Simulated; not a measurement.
**Ca5Ge24 interface cell: levels of theory**

Aim: for Ca5Ge24 interface cell, compare levels of theory; the runs are relaxing the atoms and single point.

Computed with an electronic-structure code (DFT PBE, scalar-relativistic, plane waves, PAW, and further levels as typed in the inputs, unless a step's input says otherwise).

## Step 1: Starting point

Symmetry: R-3m, No. 166, trigonal system. Conventional cell: a = 4.001 Å, b = 4.001 Å, c = 146.370 Å, α = 90.00°, β = 90.00°, γ = 120.00°. Ge (site symmetry 3m) has 4 Ge at 2.45 Å as nearest neighbours. Ge (site symmetry 3m) has 4 Ge at 2.45 to 2.53 Å as nearest neighbours. Ge (site symmetry 3m) has 3 Ge at 2.53 Å as nearest neighbours. Only part of the 15 independent sites is listed.

Coordinates:

```cif
data_structure
_symmetry_space_group_name_H-M 'R-3m:H'
_symmetry_Int_Tables_number 166
_cell_length_a 4.0008
_cell_length_b 4.0008
_cell_length_c 146.3696
_cell_angle_alpha 90.000
_cell_angle_beta 90.000
_cell_angle_gamma 120.000
_cell_volume 2028.98
loop_
_atom_site_label
_atom_site_type_symbol
_atom_site_symmetry_multiplicity
_atom_site_Wyckoff_symbol
_atom_site_fract_x
_atom_site_fract_y
_atom_site_fract_z
_atom_site_occupancy
Ge1 Ge 6 c 0.33333 0.66667 0.67504 1
Ge2 Ge 6 c 0.00000 0.00000 0.68062 1
Ge3 Ge 6 c 0.00000 0.00000 0.69735 1
Ge4 Ge 6 c 0.66667 0.33333 0.70293 1
Ge5 Ge 6 c 0.66667 0.33333 0.71967 1
Ge6 Ge 6 c 0.33333 0.66667 0.72525 1
Ge7 Ge 6 c 0.33333 0.66667 0.74199 1
Ge8 Ge 6 c 0.00000 0.00000 0.74896 1
Ca1 Ca 6 c 0.33333 0.66667 0.76324 1
Ge9 Ge 6 c 0.66667 0.33333 0.77765 1
Ge10 Ge 6 c 0.33333 0.66667 0.78510 1
Ca2 Ca 6 c 0.00000 0.00000 0.79829 1
Ge11 Ge 6 c 0.33333 0.66667 0.81270 1
Ge12 Ge 6 c 0.00000 0.00000 0.82015 1
Ca3 Ca 3 b 0.66667 0.33333 0.83333 1
```

## Step 2: Relaxing the atoms: Ca5Ge24 interface cell, no spin

Input file input.yaml:

```yaml
crystal:
  lattice:
    - [4.000810168, 0.0, 0.0]
    - [-2.000405084, 3.4648032412, 0.0]
    - [0.0, -4.6197376549, 48.7898728058]
  atoms:
    - { symbol: Ge, position: [0.0167383498, 0.0334766995, 0.0251075246] }
    - { symbol: Ge, position: [0.3612305829, 0.7224611659, 0.0418458744] }
    - { symbol: Ge, position: [0.3947072825, 0.7894145649, 0.0920609237] }
    - { symbol: Ge, position: [0.7391995156, 0.4783990313, 0.1087992734] }
    - { symbol: Ge, position: [0.7726762151, 0.5453524303, 0.1590143227] }
    - { symbol: Ge, position: [0.1171684483, 0.2343368966, 0.1757526725] }
    - { symbol: Ge, position: [0.1506451478, 0.3012902957, 0.2259677218] }
    - { symbol: Ge, position: [0.4979157997, 0.9958315995, 0.2468736996] }
    - { symbol: Ca, position: [0.1931403054, 0.3862806108, 0.2897104581] }
    - { symbol: Ge, position: [0.8886380919, 0.7772761837, 0.3329571378] }
    - { symbol: Ge, position: [0.2368652264, 0.4737304528, 0.3552978396] }
    - { symbol: Ca, position: [0.5965701527, 0.1931403054, 0.3948552291] }
    - { symbol: Ge, position: [0.2920679392, 0.5841358783, 0.4381019087] }
    - { symbol: Ge, position: [0.6402950737, 0.2805901474, 0.4604426105] }
    - { symbol: Ca, position: [1.0, 1.0, 0.5] }
    - { symbol: Ge, position: [0.9832616502, 0.9665233005, 0.9748924754] }
    - { symbol: Ge, position: [0.6387694171, 0.2775388341, 0.9581541256] }
    - { symbol: Ge, position: [0.6052927175, 0.2105854351, 0.9079390763] }
    - { symbol: Ge, position: [0.2608004844, 0.5216009687, 0.8912007266] }
    - { symbol: Ge, position: [0.2273237849, 0.4546475697, 0.8409856773] }
    - { symbol: Ge, position: [0.8828315517, 0.7656631034, 0.8242473275] }
    - { symbol: Ge, position: [0.8493548522, 0.6987097043, 0.7740322782] }
    - { symbol: Ge, position: [0.5020842003, 0.0041684005, 0.7531263004] }
    - { symbol: Ca, position: [0.8068596946, 0.6137193892, 0.7102895419] }
    - { symbol: Ge, position: [0.1113619081, 0.2227238163, 0.6670428622] }
    - { symbol: Ge, position: [0.7631347736, 0.5262695472, 0.6447021604] }
    - { symbol: Ca, position: [0.4034298473, 0.8068596946, 0.6051447709] }
    - { symbol: Ge, position: [0.7079320608, 0.4158641217, 0.5618980913] }
    - { symbol: Ge, position: [0.3597049263, 0.7194098526, 0.5395573895] }
scf:
  occupations: { method: gaussian, width: 0.05 }
output:
  forces: true
  stress: false
  eigenvalues: true
  write_density: true
  write_potential: true
  elf: true
  volumetric_format: npy
hamiltonian:
  xc: pbe
kpoints:
  mp_grid: { grid: [12, 12, 1] }
relax:
  f_tol: 0.02
  adjacent_minimum: "off"
  max_steps: 60
  constraints: [{ sites: [0, 1, 2, 3, 4, 5, 15, 16, 17, 18, 19, 20] }]
```

Run with:

```console
> dft run input.yaml --threads 16 --pin off --max-ram 45056MiB --backend cpu --events-out ev --progress --plain --runs-dir out
```

Standard output:

```text
Warning: crystal.symmetry: narrowed to the stabiliser of the k-point mesh — unitary ops 12 → 4; excluded 8 operations that carry a point of the 12×12×1 mesh (shift [0, 0, 0]) off the mesh (the run samples exactly the mesh kpoints.mp_grid names, as under crystal.symmetry.detect: false, and its converged state has the mesh's symmetry, not the crystal's; ε∞, the Born charges and the force constants of a linear response (`dielectric:` by the response, `phonons.method: dfpt`) are averaged over those of the crystal's operations that the state keeps within a tolerance, where `mesh_tensors`, `unaveraged_element` or `gamma_mean_max_change_ev_ang2` stands beside them; a row that `dielectric.field_direction` solves alone is averaged likewise, with nothing beside; a Γ-centred mesh of equal divisions is mapped onto itself by every operation and keeps the whole group, as does a half-shifted one under kpoints.further_shifts: images)
Warning: RAYON_NUM_THREADS=16 ignored (pool sized by the plan → 16); use --threads N
Engine: dft, x86_64-unknown-linux-gnu
Pseudopotentials: kind: paw
Pseudopotential: Ge, paw, valence charge 14, recommended cutoff 420 eV (normal), Ge.paw
Pseudopotential: Ca, paw, valence charge 10, recommended cutoff 420 eV (normal), Ca.paw
Functional definition: PBE
  parameter kappa = 0.804
  parameter beta = 0.06672455060314922
  exchange = pbe_x(kappa = kappa, mu = beta*pi^2/3)
  correlation = pbe_c(beta = beta)
Crystal: 29 atoms, lattice volume = 676.326 Å³
Basis set: ecut = 420 eV, 13297 PW (Γ), exchange–correlation on 54×54×720 points (8 copies of the dense FFT grid, shifted against one another)
Bands: 232, of which v1, the nominal top of the filled ones, is band 193 counted from 1 (192 counted from 0)
Symmetry: 4 space group operations
k-points: 43 of 144
Non-local potential: Ge, projectors of the file, l = 0: 2, l = 1: 2, l = 2: 3, l = 3: 1
Non-local potential: Ca, projectors of the file, l = 0: 3, l = 1: 2, l = 2: 2
PAW form: soft (Blöchl's): semilocal exchange-correlation on the pseudo side does not see the compensation charge
PAW one-centre angular grid: Ge, 590 points (default); XC on 64 Gauss nodes
PAW one-centre angular grid: Ca, 110 points (default); XC on 64 Gauss nodes
Initial density: superposition of atomic densities (neutral atoms: chi_scale 0, normalization atom), corrected by the library's trained network
Initial wavefunctions: pseudopotential atomic-orbital guess
Functional: x = pbe(κ = 0.804, μ = 0.2195149727645171), c = pbe(β = 0.06672455060314922)
SCF iter   1: F=—  HF=-112170.256537 eV  |F-HF|=—  |Δ(HF+E_count)|=         —  Δρ=2.15e-3  dr2=4.32e-1  ethr=1.77e-3  ⟨swp⟩=6.8  Hψ=37794  notcnv=0  defer=461
preconditioner: auto → LDOS  [metal: Δε(μ)=0.042 eV  Ē_g=21.440 eV  σ=0.050 eV  W_gap=0.42  n_scr=194 (ndim 8)  ℏωp=27.7 eV  f_vac=0.029  D(μ)=2.82/eV (n_scr^D=12)  β→1.0]
SCF iter   2: F=—  HF=-112170.256149 eV  |F-HF|=—  |Δ(HF+E_count)|=   3.89e-4  Δρ=1.33e-3  dr2=1.68e-1  ethr=1.12e-4  ⟨swp⟩=2.0  Hψ=12681  notcnv=0  defer=1385
SCF iter   3: F=—  HF=-112170.247440 eV  |F-HF|=—  |Δ(HF+E_count)|=   8.71e-3  Δρ=8.44e-4  dr2=8.80e-2  ethr=4.35e-5  ⟨swp⟩=2.0  Hψ=10815  notcnv=0  defer=1385
SCF iter   4: F=—  HF=-112170.238915 eV  |F-HF|=—  |Δ(HF+E_count)|=   8.53e-3  Δρ=2.90e-4  dr2=8.01e-3  ethr=2.28e-5  ⟨swp⟩=2.0  Hψ=10183  notcnv=0  defer=1364
SCF iter   5: F=—  HF=-112170.238133 eV  |F-HF|=—  |Δ(HF+E_count)|=   7.81e-4  Δρ=8.41e-5  dr2=2.36e-4  ethr=2.07e-6  ⟨swp⟩=2.0  Hψ=10899  notcnv=0  defer=1293
SCF iter   6: F=—  HF=-112170.238134 eV  |F-HF|=—  |Δ(HF+E_count)|=   9.97e-7  Δρ=3.61e-5  dr2=3.60e-5  ethr=6.11e-8  ⟨swp⟩=2.0  Hψ=10478  notcnv=0  defer=1293
SCF iter   7: F=-112170.238135 eV  HF=-112170.238139 eV  |F-HF|=4.17e-6  |Δ(HF+E_count)|=   4.37e-6  Δρ=1.45e-5  dr2=6.26e-6  ethr=2.59e-9  ⟨swp⟩=17.3  Hψ=99442  notcnv=0
SCF 1 converged in 7 iterations: F = -112170.238135 eV  dr2 = 6.26e-6
relax step   1: F+E_penalty+E_count = -112170.23813460 eV  Δ(F+E_penalty+E_count) = +0.000e0 eV  max|allowed force component| = 2.716e-1 eV/Å  Δτ_max = 0.0000 Å  (7 SCF iters, dr2 threshold 1.00e-5 eV, accepted)
[... 14 lines left out ...]
relax step   2: F+E_penalty+E_count = -112170.25598048 eV  Δ(F+E_penalty+E_count) = -1.785e-2 eV  max|allowed force component| = 9.062e-2 eV/Å  Δτ_max = 0.1070 Å  (8 SCF iters, dr2 threshold 4.61e-6 eV, accepted)
[... 9 lines left out ...]
relax step   3: F+E_penalty+E_count = -112170.25895193 eV  Δ(F+E_penalty+E_count) = -2.971e-3 eV  max|allowed force component| = 5.917e-3 eV/Å  Δτ_max = 0.0304 Å  (7 SCF iters, dr2 threshold 5.13e-7 eV, accepted)
[... 6 lines left out ...]
relax step   4: F+E_penalty+E_count = -112170.25895215 eV  Δ(F+E_penalty+E_count) = -2.178e-7 eV  max|allowed force component| = 5.866e-3 eV/Å  Δτ_max = 0.0000 Å  (3 SCF iters, accepted)
SCF converged after 3 iterations
Free energy (F): -112170.258952 eV
Harris-Foulkes:  -112170.258952 eV  (|F-HF|=3.00e-8)
Internal energy: -112170.256201 eV  (E = F + TS)
E sigma→0 (E₀):  -112170.257577 eV
Entropy (-TS):   -0.002751 eV (-0.095 meV/atom)
Fermi energy:    8.858753 eV
--- Per-component energies (eV) ---
  E_band       = -4193.589536
  E_kinetic    = 4069.117134
  E_local      = -74249.464115  (includes V_loc(G=0)·N_el)
  E_nonlocal   = 10354.080965
  E_hartree    = 32931.897165
  E_xc         = -2504.294381
  E_vxc        = -2412.367669  (∫ρ·V_xc dr)
  E_paw        = -52760.345492  (= ΣΔE_a)
  E_vpaw       = -7818.759905  (= ΣTr[D̂ρ^β])
  E_aug_tail   = 0.007953  (compensation charges beyond the density's cutoff)
  E_ewald      = -30011.255430
  E_smearing   = -0.002751  (= −TS)
  E_closure    = 0.000000  (closes the sum)
  Σ components = -112170.258952   (vs F -112170.258952, Δ=0.00e0)
--- Forces (eV/Å), atoms counted from 1 ---
  atom   1  Ge     0.00000000     0.00044084     0.01703887
  atom   2  Ge     0.00000000    -0.00038870    -0.01999186
  atom   3  Ge     0.00000000     0.00003206     0.01899836
  atom   4  Ge     0.00000000    -0.00002165    -0.02009879
  atom   5  Ge     0.00000000     0.00036503     0.09425616
  atom   6  Ge     0.00000000    -0.00049695     0.10432366
  atom   7  Ge     0.00000000     0.00002415     0.00586642
  atom   8  Ge     0.00000000    -0.00003632    -0.00118239
  atom   9  Ca     0.00000000    -0.00000604     0.00034817
  atom  10  Ge     0.00000000     0.00001604    -0.00061290
  atom  11  Ge     0.00000000    -0.00003363     0.00045608
  atom  12  Ca     0.00000000    -0.00002266     0.00220905
  atom  13  Ge     0.00000000     0.00004010    -0.00399161
  atom  14  Ge     0.00000000    -0.00000674     0.00163884
  atom  15  Ca     0.00000000     0.00000000     0.00000000
  atom  16  Ge     0.00000000    -0.00044084    -0.01703887
  atom  17  Ge     0.00000000     0.00038870     0.01999186
  atom  18  Ge     0.00000000    -0.00003206    -0.01899836
  atom  19  Ge     0.00000000     0.00002165     0.02009879
  atom  20  Ge     0.00000000    -0.00036503    -0.09425616
  atom  21  Ge     0.00000000     0.00049695    -0.10432366
  atom  22  Ge     0.00000000    -0.00002415    -0.00586642
  atom  23  Ge     0.00000000     0.00003632     0.00118239
  atom  24  Ca     0.00000000     0.00000604    -0.00034817
  atom  25  Ge     0.00000000    -0.00001604     0.00061290
  atom  26  Ge     0.00000000     0.00003363    -0.00045608
  atom  27  Ca     0.00000000     0.00002266    -0.00220905
  atom  28  Ge     0.00000000    -0.00004010     0.00399161
  atom  29  Ge     0.00000000     0.00000674    -0.00163884
  max |Σ_I F_I| component: 8.24e-18 eV/Å
--- Band table (eV; the first three rows and the last of 43) ---
  k-point 0: bands = ["-32.8821", "-32.8821", "-32.6359", "-32.6359", "-32.6014", "-16.1968", "-16.1968", "-16.1968", "-16.1967", "-16.1910", "-16.1910", "-16.1882", "-16.1882", "-16.1827", "-16.1827", "-16.1738", "-16.1738", "-16.1702", "-16.1689", "-16.1634", "-16.1592", "-16.1536", "-16.1427", "-16.1427", "-16.1345", "-16.1345", "-16.1293", "-16.1293", "-16.1175", "-16.1175", "-16.1092", "-16.1092", "-16.1016", "-16.1016", "-16.0938", "-16.0937", "-16.0150", "-16.0150", "-16.0150", "-16.0150", "-15.9925", "-15.9925", "-15.9925", "-15.9925", "-15.9778", "-15.9778", "-15.9778", "-15.9778", "-15.9587", "-15.9587", "-15.9579", "-15.9579", "-15.9505", "-15.9505", "-15.9428", "-15.9428", "-15.9426", "-15.9403", "-15.9378", "-15.9378", "-15.9377", "-15.9377", "-15.9346", "-15.9325", "-15.9325", "-15.9300", "-15.9240", "-15.9189", "-15.9189", "-15.9154", "-15.9154", "-15.9074", "-15.9074", "-15.9032", "-15.9032", "-15.8963", "-15.8962", "-15.8943", "-15.8943", "-15.8914", "-15.8914", "-15.8875", "-15.8875", "-15.8824", "-15.8824", "-15.8377", "-15.8377", "-15.8366", "-15.8366", "-15.7750", "-15.7750", "-15.7750", "-15.7750", "-15.7488", "-15.7488", "-15.7488", "-15.7488", "-15.7403", "-15.7403", "-15.7237", "-15.7236", "-15.7118", "-15.7118", "-15.7118", "-15.7118", "-15.6262", "-15.6258", "-15.6209", "-15.6209", "-15.6208", "-15.6208", "-15.6168", "-15.6168", "-15.6168", "-15.6168", "-15.5846", "-15.5846", "-15.5827", "-15.5827", "-15.5805", "-15.5805", "-15.5737", "-15.5737", "-15.5737", "-15.5737", "-13.9163", "-13.9162", "-13.8776", "-13.8776", "-13.8776", "-13.8776", "-13.7103", "-13.7028", "-13.7028", "-13.6303", "-13.6303", "-13.6301", "-13.6301", "-13.5640", "-13.5640", "-4.0873", "-3.9291", "-3.6761", "-3.3617", "-3.0410", "-2.9650", "-2.9519", "-2.8085", "-2.6791", "-2.6430", "-2.3547", "-2.1344", "1.1964", "1.6484", "2.2091", "2.4241", "2.5346", "3.0616", "3.2201", "3.6355", "4.2211", "5.2244", "6.1263", "6.7923", "6.8818", "7.2655", "7.2655", "7.3780", "7.3780", "7.5551", "7.5552", "7.7445", "7.7519", "7.7521", "7.8494", "7.8496", "7.8841", "7.8843", "7.9259", "7.9752", "7.9755", "8.0517", "8.0519", "8.2424", "8.2427", "8.2654", "8.2655", "8.4454", "8.4455", "8.5783", "8.5784", "8.7689", "8.8461", "8.8503", "8.9343", "9.0193", "9.1379", "9.1883", "9.4198", "9.4575", "9.4646", "9.6048", "9.7000", "9.8538", "9.9632", "10.1766", "10.1768", "10.2647", "10.2649", "10.4131", "10.4208", "10.4209", "10.9615", "10.9617", "11.1568", "11.1671", "11.1673", "11.2154", "11.2155", "11.4176", "11.4176", "11.5670", "11.5671", "11.6452", "11.6452", "11.6826", "11.7135", "11.9580", "11.9580", "11.9768", "11.9768", "12.2373"]
[... 3 lines left out ...]
--- Relaxed structure (4 steps of the walk, 4 accepted, 0 SCFs on fresh bases) ---
  F+E_penalty+E_count = -112170.25895215 eV   max|allowed force component| = 5.866e-3 eV/Å
  atoms:
    - { symbol: Ge, position: [0.01673834973333333, 0.033476699466666655, 0.0251075246] }
    - { symbol: Ge, position: [0.3612305829333333, 0.7224611658666666, 0.0418458744] }
    - { symbol: Ge, position: [0.39470728246666664, 0.7894145649333333, 0.0920609237] }
    - { symbol: Ge, position: [0.7391995156, 0.47839903119999994, 0.1087992734] }
    - { symbol: Ge, position: [0.7726762151333334, 0.5453524302666667, 0.15901432269999996] }
    - { symbol: Ge, position: [0.11716844833333338, 0.2343368966666667, 0.1757526725] }
    - { symbol: Ge, position: [0.15083456260721223, 0.30166912521442446, 0.22627956311809427] }
    - { symbol: Ge, position: [0.4979131209366945, 0.9958262418733892, 0.2469135693217234] }
    - { symbol: Ca, position: [0.19271523326650836, 0.3854304665330167, 0.28910223290768455] }
    - { symbol: Ge, position: [0.8876901892088266, 0.7753803784176533, 0.3315531861319657] }
    - { symbol: Ge, position: [0.23580024413848855, 0.4716004882769771, 0.3537296886354514] }
    - { symbol: Ca, position: [0.5959283892090943, 0.1918567784181887, 0.3939107416683928] }
    - { symbol: Ge, position: [0.2918424532927606, 0.5836849065855211, 0.43774940946190083] }
    - { symbol: Ge, position: [0.6399792043909498, 0.2799584087819, 0.45996841682271467] }
    - { symbol: Ca, position: [1.0, 1.0, 0.5] }
    - { symbol: Ge, position: [0.9832616502666668, 0.9665233005333336, 0.9748924754] }
    - { symbol: Ge, position: [0.6387694170666668, 0.2775388341333336, 0.9581541255999999] }
    - { symbol: Ge, position: [0.6052927175333334, 0.21058543506666672, 0.9079390763] }
    - { symbol: Ge, position: [0.2608004844000001, 0.5216009688000003, 0.8912007266] }
    - { symbol: Ge, position: [0.22732378486666666, 0.4546475697333333, 0.8409856772999997] }
    - { symbol: Ge, position: [0.8828315516666666, 0.7656631033333332, 0.8242473274999998] }
    - { symbol: Ge, position: [0.8491654373927879, 0.6983308747855759, 0.7737204368819057] }
    - { symbol: Ge, position: [0.5020868790633055, 0.004173758126611027, 0.7530864306782766] }
    - { symbol: Ca, position: [0.8072847667334917, 0.6145695334669834, 0.7108977670923154] }
    - { symbol: Ge, position: [0.11230981079117347, 0.22461962158234694, 0.6684468138680343] }
    - { symbol: Ge, position: [0.7641997558615116, 0.5283995117230229, 0.6462703113645485] }
    - { symbol: Ca, position: [0.40407161079090564, 0.8081432215818113, 0.6060892583316071] }
    - { symbol: Ge, position: [0.7081575467072394, 0.4163150934144789, 0.562250590538099] }
    - { symbol: Ge, position: [0.36002079560905015, 0.7200415912181002, 0.5400315831772853] }
```

Wall time 2.8 min (16 threads of Intel Xeon Platinum 8375C at 2.90GHz (Ice Lake), shared host); peak memory 13 GiB.

Relaxation path:

| step | E - E(step 1) (eV/cell) | largest force component (eV/Å) |
| --- | --- | --- |
| 1 | 0.0000 | 0.2716 |
| 2 | -0.0178 | 0.0906 |
| 3 | -0.0208 | 0.0059 |
| 4 | -0.0208 | 0.0059 |

Step 1 is the start.

Atoms 1, 2, 3, 4, 5, 6, 16, 17, 18, 19, 20, 21 (counted from 1; the input counts from 0) are held at their places.

Density in a lattice plane of the grid's cell (edges 4.00 and 49.01 Å, at 0.000 of the third edge), which holds Ge and Ca.

Values in e/Å³, 12 rows by 6 columns:
```
 0.03  0.06  0.26  0.54  0.26  0.06
 0.65  0.33  0.09  0.03  0.09  0.33
 0.13  0.20  1.22 37.11  1.22  0.20
 0.85  0.36  0.09  0.03  0.09  0.36
 0.03  0.04  0.08  0.12  0.08  0.04
 6.93  2.18  0.08  0.06  0.08  2.18
 0.03  0.04  0.08  0.12  0.08  0.04
 0.85  0.36  0.09  0.03  0.09  0.36
 0.13  0.20  1.22 37.11  1.22  0.20
 0.65  0.33  0.09  0.03  0.09  0.33
 0.03  0.06  0.26  0.54  0.26  0.06
 0.50  0.28  0.07  0.04  0.07  0.28
```
Columns run along the first of these edges and rows up along the second, over one cell in 6 and 12 even steps from the bottom left corner. Atoms in the plane (fractional): Ge at (0.02, 0.03), Ge at (0.50, 0.25), Ca at (0.00, 0.50), Ge at (0.98, 0.97), Ge at (0.50, 0.75).

ELF in the same plane.

Ten even steps from '0' (0.02) to '9' (0.83):
```
455455
035553
530003
530003
253035
111111
652125
005950
026662
990109
026662
005950
652125
111111
253035
530003
530003
035553
455455
971017
```
Columns run along the first of these edges and rows up along the second, over one cell in 6 and 20 even steps from the bottom left corner. Atoms in the plane (fractional): Ge at (0.02, 0.03), Ge at (0.50, 0.25), Ca at (0.00, 0.50), Ge at (0.98, 0.97), Ge at (0.50, 0.75).

Both are smooth fields of the valence electrons: close to the nuclei they are not physical.

Outside the cores ELF peaks at 0.86 beside Ge, off the lines to its neighbours, 1.4 Å from Ge; 0.77 on the Ge–Ge line, 1.2 Å from Ge.

[end of part 1 of 4]
